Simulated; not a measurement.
Consider vertical energies of changing the electron count of CH7AsBN, SMILES CNB[AsH2] (unnamed code's Python interface).

`ip_ch7asbn.py`:
```python
# -*- coding: utf-8 -*-
"""Vertical ionisation energy and electron affinity of CH7AsBN."""

import dft


def single_point(molecule, charge=0, unpaired=0):
    calc = molecule.calculation().basis(gaussian="def2-SVPD").functional("r2scan0")
    if charge:
        calc = calc.charge(charge)
    if unpaired:
        calc = calc.spin("collinear", total=unpaired)
    return calc.run(threads=1).report["free_energy_ev"]

geometry_ang = [
    ("C", (-1.1767, 0.7004, -0.1274)),
    ("N", (-0.8764, -0.6339, 0.3904)),
    ("B", (0.5375, -0.6756, 0.973)),
    ("As", (2.1836, -0.531, -0.2332)),
    ("H", (-1.098, 1.4621, 0.6796)),
    ("H", (-2.2201, 0.7162, -0.5065)),
    ("H", (-0.5002, 0.9688, -0.969)),
    ("H", (-0.9092, -1.3102, -0.4064)),
    ("H", (0.6861, -0.9502, 2.1118)),
    ("H", (2.0208, 1.0176, -0.3753)),
    ("H", (1.3525, -0.7642, -1.537)),
]
ch7asbn = dft.Crystal.molecule()
for symbol, xyz in geometry_ang:
    ch7asbn = ch7asbn.atom(symbol, xyz)

# delta-SCF style differences, no relaxation
parent = single_point(ch7asbn, 0, 0)
cation = single_point(ch7asbn, 1, 1)
print(f"E(N)   = {parent:.5f} eV")
print(f"E(N-1) = {cation:.5f} eV  (1 unpaired)")
print(f"vertical ionisation energy {cation - parent:.3f} eV")
anion = single_point(ch7asbn, -1, 1)
print(f"E(N+1) = {anion:.5f} eV  (1 unpaired)")
print(f"vertical electron affinity {parent - anion:.3f} eV" + ("" if anion < parent else " (unbound in this basis)"))
print(f"fundamental gap IP - EA = {cation + anion - 2 * parent:.3f} eV")
```

What does it cost to change the electron count at this fixed geometry?

At this unrelaxed geometry removing an electron costs 8.32 eV and adding one releases 0.42 eV.

The run itself:

Running `python ip_ch7asbn.py` prints:
```text
E(N)   = -64145.31285 eV
E(N-1) = -64136.99666 eV  (1 unpaired)
vertical ionisation energy 8.316 eV
E(N+1) = -64145.72828 eV  (1 unpaired)
vertical electron affinity 0.415 eV
fundamental gap IP - EA = 7.901 eV
```

What to keep in mind:
- Total energies depend on the basis set; only differences at equal settings carry meaning.
- The geometry is a force-field or estimated start, not a minimum of this method, and the basis set is short of its limit. All parts are taken at fixed geometry, without zero-point energy. At an unrelaxed start these energies can be a whole eV from those at the minimum, and a small affinity can change sign.
- Hardware and time: 69 s on 1 thread of Arm Neoverse V1 (shared host), peak memory 0.6 GiB.

(A comment or docstring line of the script was reworded after the run, the code is as it ran; lines on the test bed's own set-up are left out of the output.)
